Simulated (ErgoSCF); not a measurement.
# InNH3 (SMILES [NH2][InH]): levels of theory compared

Wanted: a comparison of 4 runs (UHF/STO-3G, UHF/3-21G, UBP86/STO-3G, UB3PW91(Ergo)/3-21G) of InNH3. 

Program for the calculation: ErgoSCF 3.8.

6 further runs of the same task are left out: 1 that didn't finish, 5 set aside as unsound or not needed.

### Step 1. The molecule

InNH3 has 5 atoms, charge 0, and is taken as a doublet. As SMILES, `[NH2][InH]`. The shape is that of a PBE0-D4/def2-TZVP optimisation. This is one conformer, not always the lowest.

Bond lengths: N1–In2 2.036 Å, N1–H3 1.011 Å, N1–H4 1.009 Å, In2–H5 1.761 Å. Angles: N1–In2–H5 116.4°, In2–N1–H3 120.0°, In2–N1–H4 120.8°, H3–N1–H4 109.8°.

### Step 2. A single-point energy at UHF/STO-3G (run 1)

Input file input.ego:

```
set_nthreads("env")
molecule_inline Angstrom
N  -0.299400 -0.736500 0.264700
In 0.846600 0.946400 0.296000
H  -0.846800 -0.960800 -0.554700
H  0.017600 -1.585600 0.707600
H  0.331900 2.262600 -0.755100
EOF
basis = "STO-3G"
scf.use_diagonalization = 1
spin_polarization = 1
tmpdir = "."
scf.max_number_of_iterations = 120
scf.output_mulliken_pop = 1
run "HF"
```

The basis set STO-3G is read from a file made from the Basis Set Exchange's data (not shown).

Started as:

```console
$ ergo < input.ego
```

What it wrote:

```text
[...]
INSC SCF_general constructor, number of basis functions: 35
[...]
INSC Energy   1 =      -5657.28274855180
[...]
INDE E_LUMO =          0.20856209036
[...]
INSC Energy  19 =      -5738.31155832411  ( diff     -0.000000000032742 )
[...]
RESC CONVERGED after  19 iterations.
RESC FINAL ENERGY:      -5738.31155832411
RESC FINAL <S2> =          0.75393665078
[...]
INSC SCF: dipole_moment_x [atomic units] =       0.61516579
INSC SCF: dipole_moment_y [atomic units] =      -0.08373976
INSC SCF: dipole_moment_z [atomic units] =       0.13240228
[...]
```

Run time: 11 s. Hardware: 1 thread of Arm Neoverse V1, shared host; peak memory 0.26 GiB.

### Step 3. A single-point energy at UHF/3-21G (run 2)

Input file geom.xyz:

```xyz
5

N     -0.299400    -0.736500     0.264700
In     0.846600     0.946400     0.296000
H     -0.846800    -0.960800    -0.554700
H      0.017600    -1.585600     0.707600
H      0.331900     2.262600    -0.755100
```

Input file input.ego:

```
set_nthreads(1)
molecule "geom.xyz"
scf.max_number_of_iterations = 120
scf.use_diagonalization = 1
spin_polarization = 1
basis = "3-21G"
scf.output_mulliken_pop = 1
tmpdir = "."
run "HF"
```

The basis set 3-21G is read from a file made from the Basis Set Exchange's data (not shown).

Started as:

```console
$ ergo input.ego
```

What it wrote:

```text
[...]
INSC SCF_general constructor, number of basis functions: 46
[...]
INSC Energy   1 =      -4555.50131277161
[...]
INDE E_LUMO =          0.02939528993
[...]
INSC Energy  21 =      -5770.59111984038  ( diff     -0.000000000023647 )
[...]
RESC CONVERGED after  21 iterations.
RESC FINAL ENERGY:      -5770.59111984038
RESC FINAL <S2> =          0.75603737838
[...]
INSC SCF: dipole_moment_x [atomic units] =       0.36659531
INSC SCF: dipole_moment_y [atomic units] =      -0.40652389
INSC SCF: dipole_moment_z [atomic units] =      -0.07046661
[...]
```

Run time: 14 s. Hardware: 1 thread of Arm Neoverse V1, shared host; peak memory 0.26 GiB.

Run 3 isn't shown in full; the table further down has it.

### Step 4. The energy at UB3PW91(Ergo)/3-21G (run 4)

Input file input.xyz:

```xyz
5
H3InN
N     -0.299400    -0.736500     0.264700
In     0.846600     0.946400     0.296000
H     -0.846800    -0.960800    -0.554700
H      0.017600    -1.585600     0.707600
H      0.331900     2.262600    -0.755100
```

Input file run.inp:

```
set_nthreads(1)
tmpdir = "."
spin_polarization = 1
scf.output_mulliken_pop = 1
scf.max_number_of_iterations = 150
basis = "3-21G"
charge = 0
molecule "input.xyz"
run "B3PW91"
```

Started as:

```console
$ ergo < run.inp
```

What it wrote:

```text
[...]
INDF Weighted mixed functional:
[...]
INSC Energy   1 =      -4567.90500792763
[...]
INDE PURIFICATION CONVERGED after 35 iterations
[...]
INDE PURIFICATION CONVERGED after 42 iterations
[...]
INDE PURIFICATION CONVERGED after 36 iterations
[...]
INDE E(LUMO) - E(HOMO) <=          0.16565968587 =          4.50782971920 eV
[...]
INSC Energy  26 =      -5773.50746078021  ( diff      0.000000000002728 )
[...]
RESC CONVERGED after  26 iterations.
RESC FINAL ENERGY:      -5773.50746078021
RESC FINAL <S2> =          0.75438015382
[...]
INSC SCF: dipole_moment_x [atomic units] =       0.07517287
INSC SCF: dipole_moment_y [atomic units] =      -0.59579360
INSC SCF: dipole_moment_z [atomic units] =      -0.15401711
[...]
```

Wall time 23 s (1 thread of Arm Neoverse V1, shared host); peak memory 0.26 GiB.

### Step 5. All runs side by side

```csv
run,level,solver,iteration cap,energy (Eh),dipole moment (D),⟨S²⟩,wall time
1,UHF/STO-3G,diagonalisation,120,-5738.311558,1.61,0.754,11 s
2,UHF/3-21G,diagonalisation,120,-5770.591120,1.40,0.756,14 s
3,UBP86/STO-3G,purification,80,-5741.022314,1.31,0.753,8.1 s
4,UB3PW91(Ergo)/3-21G,purification,150,-5773.507461,1.58,0.754,23 s
```

### Step 6. Outcome

| quantity | value |
| --- | --- |
| run 4: total energy | -5773.50746 Eh |
| run 4: dipole moment | 1.58 D |
| run 4: ⟨S²⟩ | 0.754 |

The dipole moment (its size) runs from 1.31 D (UBP86/STO-3G) to 1.61 D (UHF/STO-3G). Totals of different functionals can't be ranked against each other. In runs 1, 3 the basis is minimal, so the values are rough. In runs 1, 2, 3, 4 relativity is left out where basis or elements ask for it. All runs together took 56 s, the longest 23 s.
